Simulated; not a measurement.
# CaHfAs2: further runs on a relaxed guess, part 4 of 4

This session takes a relaxed cell of CaHfAs2 and sets out to see whether it has a gap, which orbitals make up the states near it and how charge is shared, tighten the relaxation, test it by its phonons and get its elastic tensor.

DFT PBE, scalar-relativistic, plane waves, PAW. The steps go on from the part before.

**6. Elastic constants, atoms relaxed**

File input.yaml:

```yaml
crystal:
  lattice:
    - [3.9188330265, -2.89e-08, 0.0]
    - [-1.9594164883, 3.3938089686, 0.0]
    - [0.0, 0.0, 7.086013439]
  atoms:
    - { symbol: Ca, position: [0.0, 0.0, 0.0] }
    - { symbol: Hf, position: [0.0, 0.0, 0.5] }
    - { symbol: As, position: [0.3333333333, 0.6666666667, 0.7219576873] }
    - { symbol: As, position: [0.6666666667, 0.3333333333, 0.2780423127] }
basis:
  ecutwfc: 420
kpoints:
  mp_grid: { grid: [12, 12, 8] }
hamiltonian:
  xc: pbe
scf:
  occupations: { method: fermi_dirac, width: 0.15 }
output:
  forces: true
  stress: true
  eigenvalues: true
elastic:
  mode: relaxed_ion
  amplitude: 0.005
  stencil: two_point
```

Launch:

```console
dft run input.yaml --threads 1 --pin off --max-ram 3072MiB --backend cpu --events-out ev --progress --plain --runs-dir out
```

Output:

```text
Warning: RAYON_NUM_THREADS=1 ignored (pool sized by the plan → 1); use --threads N
band count auto-derived: 43 (N_el = 66.0; filled up to band 33; 40 by the electrons, moments and atoms)
Engine: dft, x86_64-unknown-linux-gnu
Pseudopotentials: kind: paw
Pseudopotential: Ca, paw, valence charge 10, recommended cutoff 420 eV (normal), Ca.paw
Pseudopotential: Hf, paw, valence charge 26, recommended cutoff 420 eV (normal), Hf.paw
Pseudopotential: As, paw, valence charge 15, recommended cutoff 420 eV (normal), As.paw
Functional definition: PBE
  parameter kappa = 0.804
  parameter beta = 0.06672455060314922
  exchange = pbe_x(kappa = kappa, mu = beta*pi^2/3)
  correlation = pbe_c(beta = beta)
Crystal: 4 atoms, lattice volume = 94.242 Å³
Basis set: ecut = 420 eV, 1883 PW (Γ), exchange–correlation on 54×54×96 points (8 copies of the dense FFT grid, shifted against one another)
Bands: 43, of which v1, the nominal top of the filled ones, is band 33 counted from 1 (32 counted from 0)
Symmetry: 12 space group operations
Space group: P-3m1 (ITA 164), of the structure as read, at distance tolerance 4.6e-5 Å
k-points: 131 of 1152
Non-local potential: Ca, projectors of the file, l = 0: 3, l = 1: 2, l = 2: 2
Non-local potential: Hf, projectors of the file, l = 0: 3, l = 1: 2, l = 2: 2, l = 3: 3
Non-local potential: As, projectors of the file, l = 0: 2, l = 1: 2, l = 2: 3, l = 3: 1
PAW form: soft (Blöchl's): semilocal exchange-correlation on the pseudo side does not see the compensation charge
PAW one-centre angular grid: Ca, 110 points (default); XC on 64 Gauss nodes
PAW one-centre angular grid: Hf, 590 points (default); XC on 64 Gauss nodes
PAW one-centre angular grid: As, 590 points (default); XC on 64 Gauss nodes
Initial density: superposition of atomic densities (neutral atoms: chi_scale 0, normalization atom), corrected by the library's trained network
Initial wavefunctions: pseudopotential atomic-orbital guess
Functional: x = pbe(κ = 0.804, μ = 0.2195149727645171), c = pbe(β = 0.06672455060314922)
SCF iter   1: F=—  HF=-27254.813183 eV  |F-HF|=—  |Δ(HF+E_count)|=         —  Δρ=2.04e-3  dr2=1.45e-2  ethr=1.77e-3  ⟨swp⟩=8.6  Hψ=24192  notcnv=0
preconditioner: auto → LDOS  [metal: Δε(μ)=0.055 eV  Ē_g=14.042 eV  σ=0.150 eV  W_gap=0.09  n_scr=34 (ndim 8)  ℏωp=23.0 eV  f_vac=0.015  D(μ)=0.81/eV (n_scr^D=2)  β→1.0]
SCF iter   2: F=—  HF=-27254.818738 eV  |F-HF|=—  |Δ(HF+E_count)|=   5.55e-3  Δρ=2.21e-3  dr2=3.75e-2  ethr=2.20e-5  ⟨swp⟩=2.0  Hψ=7570  notcnv=0
SCF iter   3: F=—  HF=-27254.813046 eV  |F-HF|=—  |Δ(HF+E_count)|=   5.69e-3  Δρ=3.34e-4  dr2=1.54e-4  ethr=2.20e-5  ⟨swp⟩=2.0  Hψ=6422  notcnv=0
SCF iter   4: F=—  HF=-27254.813006 eV  |F-HF|=—  |Δ(HF+E_count)|=   3.98e-5  Δρ=1.04e-4  dr2=4.07e-5  ethr=2.33e-7  ⟨swp⟩=2.0  Hψ=8323  notcnv=0
SCF iter   5: F=—  HF=-27254.812964 eV  |F-HF|=—  |Δ(HF+E_count)|=   4.20e-5  Δρ=5.78e-5  dr2=5.02e-6  ethr=6.16e-8  ⟨swp⟩=2.0  Hψ=9918  notcnv=0
SCF iter   6: F=—  HF=-27254.812962 eV  |F-HF|=—  |Δ(HF+E_count)|=   2.18e-6  Δρ=9.86e-6  dr2=1.44e-7  ethr=7.61e-9  ⟨swp⟩=2.0  Hψ=9970  notcnv=0
SCF iter   7: F=—  HF=-27254.812962 eV  |F-HF|=—  |Δ(HF+E_count)|=   3.19e-8  Δρ=3.49e-6  dr2=2.18e-8  ethr=2.18e-10  ⟨swp⟩=2.8  Hψ=11134  notcnv=0
SCF iter   8: F=—  HF=-27254.812962 eV  |F-HF|=—  |Δ(HF+E_count)|=   1.66e-9  Δρ=8.88e-7  dr2=1.50e-9  ethr=3.30e-11  ⟨swp⟩=2.0  Hψ=9678  notcnv=0
SCF iter   9: F=—  HF=-27254.812962 eV  |F-HF|=—  |Δ(HF+E_count)|=  4.73e-11  Δρ=2.51e-7  dr2=4.80e-11  ethr=2.27e-12  ⟨swp⟩=2.0  Hψ=9689  notcnv=0
SCF iter  10: F=—  HF=-27254.812962 eV  |F-HF|=—  |Δ(HF+E_count)|=  4.37e-11  Δρ=3.82e-8  dr2=1.18e-12  ethr=7.27e-14 (applied; sched 1.00e-12)  ⟨swp⟩=2.5  Hψ=8696  notcnv=0  defer=28
SCF iter  11: F=-27254.812962 eV  HF=-27254.812962 eV  |F-HF|=1.09e-11  |Δ(HF+E_count)|=  1.09e-11  Δρ=7.26e-9  dr2=3.56e-14  ethr=1.00e-12  ⟨swp⟩=5.2  Hψ=20010  notcnv=0
SCF 1 converged in 11 iterations: F = -27254.812962 eV  dr2 = 3.56e-14
relax step   1: F+E_penalty+E_count = -27254.81296185 eV  Δ(F+E_penalty+E_count) = +0.000e0 eV  max|allowed force component| = 9.021e-4 eV/Å  Δτ_max = 0.0000 Å  (11 SCF iters, accepted)
Initial density: handed on by an earlier stage of this run
Initial wavefunctions: pseudopotential atomic-orbital guess (no wavefunctions were taken with the density)
iter 1 solved again at ethr=2.40e-5 eV; its pass at ethr=3.10e-3 eV (dr2=1.59e-2 eV) is discarded
SCF iter   1: F=—  HF=-27254.813839 eV  |F-HF|=—  |Δ(HF+E_count)|=         —  Δρ=1.42e-3  dr2=4.00e-3  ethr=2.40e-5  ⟨swp⟩=1.9  Hψ=31000  notcnv=0
preconditioner: auto → LDOS  [metal: Δε(μ)=0.045 eV  Ē_g=14.037 eV  σ=0.150 eV  W_gap=0.08  n_scr=34 (ndim 8)  ℏωp=23.0 eV  f_vac=0.017  D(μ)=0.80/eV (n_scr^D=2)  β→1.0]
SCF iter   2: F=—  HF=-27254.814755 eV  |F-HF|=—  |Δ(HF+E_count)|=   9.16e-4  Δρ=1.31e-3  dr2=1.03e-2  ethr=6.06e-6  ⟨swp⟩=2.0  Hψ=9806  notcnv=0  recentre
SCF iter   3: F=—  HF=-27254.813010 eV  |F-HF|=—  |Δ(HF+E_count)|=   1.75e-3  Δρ=2.76e-4  dr2=1.45e-4  ethr=6.06e-6  ⟨swp⟩=2.0  Hψ=8594  notcnv=0
SCF iter   4: F=—  HF=-27254.812991 eV  |F-HF|=—  |Δ(HF+E_count)|=   1.84e-5  Δρ=1.71e-5  dr2=1.55e-7  ethr=2.20e-7  ⟨swp⟩=2.0  Hψ=8675  notcnv=0
SCF iter   5: F=—  HF=-27254.812962 eV  |F-HF|=—  |Δ(HF+E_count)|=   2.97e-5  Δρ=1.00e-5  dr2=1.14e-7  ethr=2.35e-10  ⟨swp⟩=2.0  Hψ=10125  notcnv=0
SCF iter   6: F=—  HF=-27254.812962 eV  |F-HF|=—  |Δ(HF+E_count)|=   4.79e-8  Δρ=3.73e-6  dr2=1.47e-8  ethr=1.73e-10  ⟨swp⟩=2.0  Hψ=10060  notcnv=0
SCF iter   7: F=—  HF=-27254.812962 eV  |F-HF|=—  |Δ(HF+E_count)|=   4.46e-9  Δρ=6.82e-7  dr2=2.29e-10  ethr=2.23e-11  ⟨swp⟩=2.0  Hψ=9963  notcnv=0
SCF iter   8: F=—  HF=-27254.812962 eV  |F-HF|=—  |Δ(HF+E_count)|=  7.64e-11  Δρ=1.05e-7  dr2=1.10e-11  ethr=3.47e-13 (applied; sched 1.00e-12)  ⟨swp⟩=2.0  Hψ=9704  notcnv=0
SCF iter   9: F=—  HF=-27254.812962 eV  |F-HF|=—  |Δ(HF+E_count)|=  7.28e-12  Δρ=3.13e-8  dr2=7.59e-13  ethr=1.66e-14 (applied; sched 1.00e-12)  ⟨swp⟩=2.0  Hψ=9705  notcnv=0
SCF iter  10: F=-27254.812962 eV  HF=-27254.812962 eV  |F-HF|=3.64e-12  |Δ(HF+E_count)|=    0.00e0  Δρ=7.78e-9  dr2=4.39e-14  ethr=1.00e-12  ⟨swp⟩=4.0  Hψ=18685  notcnv=0
SCF 2 converged in 10 iterations: F = -27254.812962 eV  dr2 = 4.39e-14
relax step   2: F+E_penalty+E_count = -27254.81296171 eV  Δ(F+E_penalty+E_count) = +1.445e-7 eV  max|allowed force component| = 1.537e-3 eV/Å  Δτ_max = 0.0002 Å  (10 SCF iters, rejected (line search))
Initial wavefunctions: those handed on with the density
iter 1 solved again at ethr=1.31e-10 eV; its pass at ethr=3.10e-3 eV (dr2=8.62e-8 eV) is discarded
SCF iter   1: F=—  HF=-27254.812994 eV  |F-HF|=—  |Δ(HF+E_count)|=         —  Δρ=1.07e-5  dr2=8.40e-8  ethr=1.31e-10  ⟨swp⟩=2.0  Hψ=18587  notcnv=0
preconditioner: auto → LDOS  [metal: Δε(μ)=0.044 eV  Ē_g=14.030 eV  σ=0.150 eV  W_gap=0.07  n_scr=34 (ndim 8)  ℏωp=23.0 eV  f_vac=0.017  D(μ)=0.79/eV (n_scr^D=2)  β→1.0]
SCF iter   2: F=—  HF=-27254.812962 eV  |F-HF|=—  |Δ(HF+E_count)|=   3.23e-5  Δρ=4.91e-6  dr2=2.76e-8  ethr=1.27e-10  ⟨swp⟩=2.0  Hψ=9709  notcnv=0
SCF iter   3: F=—  HF=-27254.812962 eV  |F-HF|=—  |Δ(HF+E_count)|=   9.43e-9  Δρ=8.85e-7  dr2=4.09e-9  ethr=4.18e-11  ⟨swp⟩=2.0  Hψ=9679  notcnv=0
SCF iter   4: F=—  HF=-27254.812962 eV  |F-HF|=—  |Δ(HF+E_count)|=  8.08e-10  Δρ=3.54e-7  dr2=7.21e-11  ethr=6.20e-12  ⟨swp⟩=2.0  Hψ=7574  notcnv=0
SCF iter   5: F=—  HF=-27254.812962 eV  |F-HF|=—  |Δ(HF+E_count)|=  3.64e-11  Δρ=6.55e-8  dr2=3.84e-12  ethr=1.09e-13 (applied; sched 1.00e-12)  ⟨swp⟩=2.0  Hψ=7577  notcnv=0
SCF iter   6: F=—  HF=-27254.812962 eV  |F-HF|=—  |Δ(HF+E_count)|=    0.00e0  Δρ=2.70e-8  dr2=9.88e-13  ethr=5.82e-15 (applied; sched 1.00e-12)  ⟨swp⟩=2.0  Hψ=9947  notcnv=0
SCF iter   7: F=-27254.812962 eV  HF=-27254.812962 eV  |F-HF|=3.64e-12  |Δ(HF+E_count)|=  3.64e-12  Δρ=7.95e-9  dr2=2.49e-14  ethr=1.00e-12  ⟨swp⟩=3.0  Hψ=21349  notcnv=0
SCF 3 converged in 7 iterations: F = -27254.812962 eV  dr2 = 2.49e-14
relax step   3: F+E_penalty+E_count = -27254.81296193 eV  Δ(F+E_penalty+E_count) = -7.586e-8 eV  max|allowed force component| = 4.422e-8 eV/Å  Δτ_max = 0.0001 Å  (7 SCF iters, accepted)
[... from here on, the SCF cycles and remarks between the steps are left out ...]
relax step   1: F+E_penalty+E_count = -27254.81198892 eV  Δ(F+E_penalty+E_count) = +0.000e0 eV  max|allowed force component| = 2.108e-2 eV/Å  Δτ_max = 0.0000 Å  (12 SCF iters, accepted)
relax step   2: F+E_penalty+E_count = -27254.81208734 eV  Δ(F+E_penalty+E_count) = -9.842e-5 eV  max|allowed force component| = 7.792e-3 eV/Å  Δτ_max = 0.0029 Å  (9 SCF iters, accepted)
relax step   3: F+E_penalty+E_count = -27254.81209758 eV  Δ(F+E_penalty+E_count) = -1.024e-5 eV  max|allowed force component| = 1.107e-3 eV/Å  Δτ_max = 0.0012 Å  (9 SCF iters, accepted)
relax step   4: F+E_penalty+E_count = -27254.81209789 eV  Δ(F+E_penalty+E_count) = -3.037e-7 eV  max|allowed force component| = 1.666e-5 eV/Å  Δτ_max = 0.0002 Å  (8 SCF iters, accepted)
relax step   1: F+E_penalty+E_count = -27254.81199312 eV  Δ(F+E_penalty+E_count) = +0.000e0 eV  max|allowed force component| = 2.039e-2 eV/Å  Δτ_max = 0.0000 Å  (12 SCF iters, accepted)
relax step   2: F+E_penalty+E_count = -27254.81209584 eV  Δ(F+E_penalty+E_count) = -1.027e-4 eV  max|allowed force component| = 1.485e-3 eV/Å  Δτ_max = 0.0037 Å  (10 SCF iters, accepted)
relax step   3: F+E_penalty+E_count = -27254.81209619 eV  Δ(F+E_penalty+E_count) = -3.475e-7 eV  max|allowed force component| = 3.539e-6 eV/Å  Δτ_max = 0.0002 Å  (8 SCF iters, accepted)
relax step   1: F+E_penalty+E_count = -27254.81173069 eV  Δ(F+E_penalty+E_count) = +0.000e0 eV  max|allowed force component| = 2.999e-2 eV/Å  Δτ_max = 0.0000 Å  (12 SCF iters, accepted)
relax step   2: F+E_penalty+E_count = -27254.81181371 eV  Δ(F+E_penalty+E_count) = -8.302e-5 eV  max|allowed force component| = 2.929e-4 eV/Å  Δτ_max = 0.0028 Å  (9 SCF iters, accepted)
relax step   3: F+E_penalty+E_count = -27254.81181371 eV  Δ(F+E_penalty+E_count) = -7.927e-9 eV  max|allowed force component| = 1.756e-7 eV/Å  Δτ_max = 0.0000 Å  (7 SCF iters, accepted)
relax step   1: F+E_penalty+E_count = -27254.81173441 eV  Δ(F+E_penalty+E_count) = +0.000e0 eV  max|allowed force component| = 2.995e-2 eV/Å  Δτ_max = 0.0000 Å  (12 SCF iters, accepted)
relax step   2: F+E_penalty+E_count = -27254.81181885 eV  Δ(F+E_penalty+E_count) = -8.444e-5 eV  max|allowed force component| = 5.624e-4 eV/Å  Δτ_max = 0.0028 Å  (9 SCF iters, accepted)
relax step   3: F+E_penalty+E_count = -27254.81181888 eV  Δ(F+E_penalty+E_count) = -2.977e-8 eV  max|allowed force component| = 2.804e-7 eV/Å  Δτ_max = 0.0001 Å  (7 SCF iters, accepted)
relax step   1: F+E_penalty+E_count = -27254.81250371 eV  Δ(F+E_penalty+E_count) = +0.000e0 eV  max|allowed force component| = 2.181e-2 eV/Å  Δτ_max = 0.0000 Å  (11 SCF iters, accepted)
relax step   2: F+E_penalty+E_count = -27254.81257274 eV  Δ(F+E_penalty+E_count) = -6.903e-5 eV  max|allowed force component| = 8.869e-3 eV/Å  Δτ_max = 0.0023 Å  (9 SCF iters, accepted)
relax step   3: F+E_penalty+E_count = -27254.81258651 eV  Δ(F+E_penalty+E_count) = -1.376e-5 eV  max|allowed force component| = 3.549e-5 eV/Å  Δτ_max = 0.0015 Å  (9 SCF iters, accepted)
iter 1 solved again at ethr=1.00e-12 eV; its pass at ethr=3.10e-3 eV (dr2=2.85e-11 eV) is discarded
SCF iter   1: F=—  HF=-27254.812619 eV  |F-HF|=—  |Δ(HF+E_count)|=         —  Δρ=3.80e-7  dr2=3.27e-11  ethr=1.00e-12  ⟨swp⟩=2.0  Hψ=97186  notcnv=0
SCF iter   2: F=—  HF=-27254.812587 eV  |F-HF|=—  |Δ(HF+E_count)|=   3.22e-5  Δρ=3.97e-7  dr2=6.63e-11  ethr=4.96e-14 (applied; sched 1.00e-12)  ⟨swp⟩=3.0  Hψ=64049  notcnv=0
SCF iter   3: F=—  HF=-27254.812587 eV  |F-HF|=—  |Δ(HF+E_count)|=  3.64e-11  Δρ=2.11e-7  dr2=9.10e-12  ethr=1.00e-13 (applied; sched 1.00e-12)  ⟨swp⟩=2.0  Hψ=36012  notcnv=0
SCF iter   4: F=—  HF=-27254.812587 eV  |F-HF|=—  |Δ(HF+E_count)|=  3.64e-12  Δρ=1.58e-7  dr2=5.66e-12  ethr=1.38e-14 (applied; sched 1.00e-12)  ⟨swp⟩=2.0  Hψ=32749  notcnv=0
SCF iter   5: F=—  HF=-27254.812587 eV  |F-HF|=—  |Δ(HF+E_count)|=    0.00e0  Δρ=1.13e-7  dr2=2.88e-12  ethr=8.57e-15 (applied; sched 1.00e-12)  ⟨swp⟩=1.0  Hψ=24941  notcnv=0
SCF iter   6: F=—  HF=-27254.812587 eV  |F-HF|=—  |Δ(HF+E_count)|=  1.09e-11  Δρ=8.10e-8  dr2=1.50e-12  ethr=4.37e-15 (applied; sched 1.00e-12)  ⟨swp⟩=1.0  Hψ=24957  notcnv=0
SCF iter   7: F=—  HF=-27254.812587 eV  |F-HF|=—  |Δ(HF+E_count)|=  3.64e-12  Δρ=5.78e-8  dr2=7.58e-13  ethr=2.27e-15 (applied; sched 1.00e-12)  ⟨swp⟩=1.0  Hψ=24949  notcnv=0
SCF iter   8: F=—  HF=-27254.812587 eV  |F-HF|=—  |Δ(HF+E_count)|=    0.00e0  Δρ=3.05e-8  dr2=2.12e-13  ethr=1.15e-15 (applied; sched 1.00e-12)  ⟨swp⟩=2.0  Hψ=33764  notcnv=0
SCF iter   9: F=-27254.812587 eV  HF=-27254.812587 eV  |F-HF|=3.64e-12  |Δ(HF+E_count)|=  3.64e-12  Δρ=1.31e-8  dr2=3.89e-14  ethr=1.00e-12  ⟨swp⟩=2.7  Hψ=80567  notcnv=0
SCF 25 converged in 9 iterations: F = -27254.812587 eV  dr2 = 3.89e-14
iter 1 solved again at ethr=4.79e-5 eV; its pass at ethr=3.10e-3 eV (dr2=3.16e-2 eV) is discarded
SCF iter   1: F=—  HF=-27254.824661 eV  |F-HF|=—  |Δ(HF+E_count)|=         —  Δρ=7.46e-3  dr2=2.68e-2  ethr=4.79e-5  ⟨swp⟩=1.3  Hψ=136036  notcnv=0
preconditioner: auto → LDOS  [metal: Δε(μ)=0.034 eV  Ē_g=14.031 eV  σ=0.150 eV  W_gap=0.06  n_scr=34 (ndim 8)  ℏωp=23.0 eV  f_vac=0.017  D(μ)=0.79/eV (n_scr^D=2)  β→1.0]
SCF iter   2: F=—  HF=-27254.814371 eV  |F-HF|=—  |Δ(HF+E_count)|=   1.03e-2  Δρ=2.28e-3  dr2=4.24e-3  ethr=4.06e-5  ⟨swp⟩=2.0  Hψ=46541  notcnv=0
SCF iter   3: F=—  HF=-27254.812546 eV  |F-HF|=—  |Δ(HF+E_count)|=   1.83e-3  Δρ=1.85e-4  dr2=4.87e-5  ethr=6.42e-6  ⟨swp⟩=2.0  Hψ=44127  notcnv=0
SCF iter   4: F=—  HF=-27254.812505 eV  |F-HF|=—  |Δ(HF+E_count)|=   4.00e-5  Δρ=5.36e-5  dr2=5.24e-6  ethr=7.38e-8  ⟨swp⟩=2.0  Hψ=42854  notcnv=0
SCF iter   5: F=—  HF=-27254.812505 eV  |F-HF|=—  |Δ(HF+E_count)|=   8.91e-7  Δρ=1.81e-5  dr2=1.03e-6  ethr=7.94e-9  ⟨swp⟩=2.2  Hψ=32822  notcnv=0
SCF iter   6: F=—  HF=-27254.812504 eV  |F-HF|=—  |Δ(HF+E_count)|=   1.58e-7  Δρ=4.08e-6  dr2=2.00e-8  ethr=1.57e-9  ⟨swp⟩=2.0  Hψ=33535  notcnv=0
SCF iter   7: F=—  HF=-27254.812504 eV  |F-HF|=—  |Δ(HF+E_count)|=   5.91e-9  Δρ=1.23e-6  dr2=1.77e-9  ethr=3.03e-11  ⟨swp⟩=2.0  Hψ=44046  notcnv=0
SCF iter   8: F=—  HF=-27254.812504 eV  |F-HF|=—  |Δ(HF+E_count)|=  9.46e-11  Δρ=3.85e-7  dr2=1.18e-10  ethr=2.68e-12  ⟨swp⟩=2.0  Hψ=44117  notcnv=0
SCF iter   9: F=—  HF=-27254.812504 eV  |F-HF|=—  |Δ(HF+E_count)|=  1.46e-11  Δρ=9.35e-8  dr2=8.84e-12  ethr=1.79e-13 (applied; sched 1.00e-12)  ⟨swp⟩=2.0  Hψ=44149  notcnv=0
SCF iter  10: F=—  HF=-27254.812504 eV  |F-HF|=—  |Δ(HF+E_count)|=    0.00e0  Δρ=2.99e-8  dr2=9.06e-13  ethr=1.34e-14 (applied; sched 1.00e-12)  ⟨swp⟩=2.0  Hψ=42996  notcnv=0
SCF iter  11: F=-27254.812504 eV  HF=-27254.812504 eV  |F-HF|=7.28e-12  |Δ(HF+E_count)|=    0.00e0  Δρ=7.52e-9  dr2=2.55e-14  ethr=1.00e-12  ⟨swp⟩=4.4  Hψ=84705  notcnv=0
SCF 26 converged in 11 iterations: F = -27254.812504 eV  dr2 = 2.55e-14
relax step   1: F+E_penalty+E_count = -27254.81250442 eV  Δ(F+E_penalty+E_count) = +0.000e0 eV  max|allowed force component| = 2.100e-2 eV/Å  Δτ_max = 0.0000 Å  (11 SCF iters, accepted)
iter 1 solved again at ethr=6.75e-8 eV; its pass at ethr=3.10e-3 eV (dr2=4.46e-5 eV) is discarded
SCF iter   1: F=—  HF=-27254.812628 eV  |F-HF|=—  |Δ(HF+E_count)|=         —  Δρ=2.70e-4  dr2=4.39e-5  ethr=6.75e-8  ⟨swp⟩=2.0  Hψ=82562  notcnv=0  defer=5
preconditioner: auto → LDOS  [metal: Δε(μ)=0.036 eV  Ē_g=14.030 eV  σ=0.150 eV  W_gap=0.06  n_scr=34 (ndim 8)  ℏωp=23.0 eV  f_vac=0.017  D(μ)=0.79/eV (n_scr^D=2)  β→1.0]
SCF iter   2: F=—  HF=-27254.812585 eV  |F-HF|=—  |Δ(HF+E_count)|=   4.22e-5  Δρ=8.08e-5  dr2=5.55e-6  ethr=6.65e-8  ⟨swp⟩=2.0  Hψ=42836  notcnv=0  defer=5
SCF iter   3: F=—  HF=-27254.812582 eV  |F-HF|=—  |Δ(HF+E_count)|=   3.51e-6  Δρ=1.59e-5  dr2=3.07e-7  ethr=8.41e-9  ⟨swp⟩=2.0  Hψ=42809  notcnv=0  defer=5
SCF iter   4: F=—  HF=-27254.812582 eV  |F-HF|=—  |Δ(HF+E_count)|=   7.98e-8  Δρ=3.69e-6  dr2=1.27e-8  ethr=4.65e-10  ⟨swp⟩=2.0  Hψ=42785  notcnv=0  defer=5
SCF iter   5: F=—  HF=-27254.812582 eV  |F-HF|=—  |Δ(HF+E_count)|=  2.47e-10  Δρ=7.98e-7  dr2=1.15e-9  ethr=1.92e-11  ⟨swp⟩=2.3  Hψ=35663  notcnv=0  defer=5
SCF iter   6: F=—  HF=-27254.812582 eV  |F-HF|=—  |Δ(HF+E_count)|=  1.46e-11  Δρ=3.15e-7  dr2=2.67e-10  ethr=1.75e-12  ⟨swp⟩=2.0  Hψ=44019  notcnv=0  defer=5
SCF iter   7: F=—  HF=-27254.812582 eV  |F-HF|=—  |Δ(HF+E_count)|=  7.64e-11  Δρ=9.62e-8  dr2=3.07e-11  ethr=4.04e-13 (applied; sched 1.00e-12)  ⟨swp⟩=2.0  Hψ=36075  notcnv=0  defer=75
SCF iter   8: F=—  HF=-27254.812582 eV  |F-HF|=—  |Δ(HF+E_count)|=  3.64e-12  Δρ=3.49e-8  dr2=1.49e-12  ethr=4.66e-14 (applied; sched 1.00e-12)  ⟨swp⟩=2.0  Hψ=28317  notcnv=0  defer=130
Step cancelled. What follows is not a result of the run: it is the report of the last solve that finished, which converged after 11 SCF iterations.
Free energy (F): -27254.812504 eV
Harris-Foulkes:  -27254.812504 eV  (|F-HF|=7.28e-12)
Internal energy: -27254.748696 eV  (E = F + TS)
E sigma→0 (E₀):  -27254.780600 eV
Entropy (-TS):   -0.063808 eV (-15.952 meV/atom)
Fermi energy:    11.542316 eV
--- Per-component energies (eV) ---
  E_band       = -702.795531
  E_kinetic    = 906.874189
  E_local      = -11478.597284  (includes V_loc(G=0)·N_el)
  E_nonlocal   = -2522.205215
  E_hartree    = 5581.619680
  E_xc         = -596.372073
  E_vxc        = -596.915384  (∫ρ·V_xc dr)
  E_paw        = -11455.436777  (= ΣΔE_a)
  E_vpaw       = 1824.808797  (= ΣTr[D̂ρ^β])
  E_aug_tail   = 0.000008  (compensation charges beyond the density's cutoff)
  E_ewald      = -7690.631223
  E_smearing   = -0.063808  (= −TS)
  E_closure    = 0.000000  (closes the sum)
  Σ components = -27254.812504   (vs F -27254.812504, Δ=0.00e0)
--- Forces (eV/Å), atoms counted from 1 ---
  atom   1  Ca     0.00000000     0.00000000     0.00000000
  atom   2  Hf     0.00000000     0.00000000     0.00000000
  atom   3  As     0.00000000    -0.02099809     0.00018277
  atom   4  As    -0.00000000     0.02099809    -0.00018277
  max |Σ_I F_I| component: 0.00e0 eV/Å
End of that report.
Error: SIGTERM received: cancelled by the caller after 8 completed SCF iterations
```

Wall time 15 min (1 thread of AMD EPYC 9R45 (Zen 5), shared host).

Time ran out before the run ended; nothing from it is used below.

**7. What came out**

What follows sums up all 4 parts.

| quantity | value |
| --- | --- |
| gap | none (metal) |
| states at the Fermi level | 0.54 per eV per cell |
| Bader charges | Ca +1.35, Hf +1.72, As -1.54 e |
| highest frequency on the q mesh | 228 cm⁻¹ |
| zero-point energy | 26.7 meV/atom |
| S and C_V at 300 K | 4.39 and 2.87 k_B/atom |

In words: Bands cross the Fermi level: a metal at this level of theory. Of the projected weight within 0.25 eV of the Fermi level, the largest part is Hf 5d (57 %) and As 4p (39 %). The projections leave out shells that the potentials don't hold, such as empty d states. Bader charges go up to 1.7 e. No mode on the 2×2×1 mesh is imaginary. The q mesh is coarse, so values between its points are rough. At 300 K the heat capacity has reached 96 % of the Dulong–Petit value, so most modes are already excited. Spin-orbit coupling is left out, which matters for the bands of Hf. For a metal these values are sensitive to the k mesh.
